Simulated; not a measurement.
# Rb2P3: the cost of one run

Computed with an electronic-structure code (DFT PBE, scalar-relativistic, plane waves, PAW, unless a step's input says otherwise).

## 1. Starting point

Symmetry: R-3m, No. 166, trigonal system. The conventional cell has a = 4.305 Å, b = 4.305 Å, c = 29.933 Å, α = 90.00°, β = 90.00°, γ = 120.00°. Rb (site symmetry 3m) is surrounded by 6 P at 3.02 to 3.19 Å. Around P (site symmetry -3m) lie 6 Rb at 3.19 Å. P (site symmetry 3m) has 3 Rb at 3.02 Å as nearest neighbours.

Coordinates:

```cif
data_structure
_symmetry_space_group_name_H-M 'R-3m:H'
_symmetry_Int_Tables_number 166
_cell_length_a 4.3049
_cell_length_b 4.3049
_cell_length_c 29.9329
_cell_angle_alpha 90.000
_cell_angle_beta 90.000
_cell_angle_gamma 120.000
_cell_volume 480.39
loop_
_atom_site_label
_atom_site_type_symbol
_atom_site_symmetry_multiplicity
_atom_site_Wyckoff_symbol
_atom_site_fract_x
_atom_site_fract_y
_atom_site_fract_z
_atom_site_occupancy
Rb1 Rb 6 c 0.33333 0.66667 0.06667 1
P1 P 3 a 0.00000 0.00000 0.00000 1
P2 P 6 c 0.00000 0.00000 0.20950 1
```

(A quick probe on a coarse mesh, which set the mesh and smearing, is not shown.)

## 3. A loose first relaxation

input.yaml

```yaml
crystal:
  lattice:
    - [2.1524331289, 1.2427078464, 9.9776193862]
    - [-2.1524331289, 1.2427078464, 9.9776193862]
    - [0.0, -2.4854156927, 9.9776193862]
  atoms:
    - { symbol: Rb, position: [0.4, 0.4, 0.4] }
    - { symbol: Rb, position: [0.6, 0.6, 0.6] }
    - { symbol: P, position: [0.0, 0.0, 0.0] }
    - { symbol: P, position: [0.2095, 0.2095, 0.2095] }
    - { symbol: P, position: [0.7905, 0.7905, 0.7905] }
basis:
  ecutwfc: 420
kpoints:
  mp_grid: { grid: [6, 6, 6] }
hamiltonian:
  xc: pbe
scf:
  occupations: { method: gaussian, width: 0.1 }
  lower_state_search: "off"
output:
  forces: true
  stress: true
  eigenvalues: true
relax:
  adjacent_minimum: "off"
  f_tol: 0.04
  max_steps: 70
  cell: { stress_tol: 0.4 }
```

The run is started by

```console
dft run input.yaml --threads 1 --pin off --max-ram 2560MiB --backend cpu --events-out ev --progress --plain --runs-dir out
```

Q: Estimate wall time and peak memory on 1 thread of Arm Neoverse V2, shared host.

About 2.1 min, with a peak of 0.42 GiB.
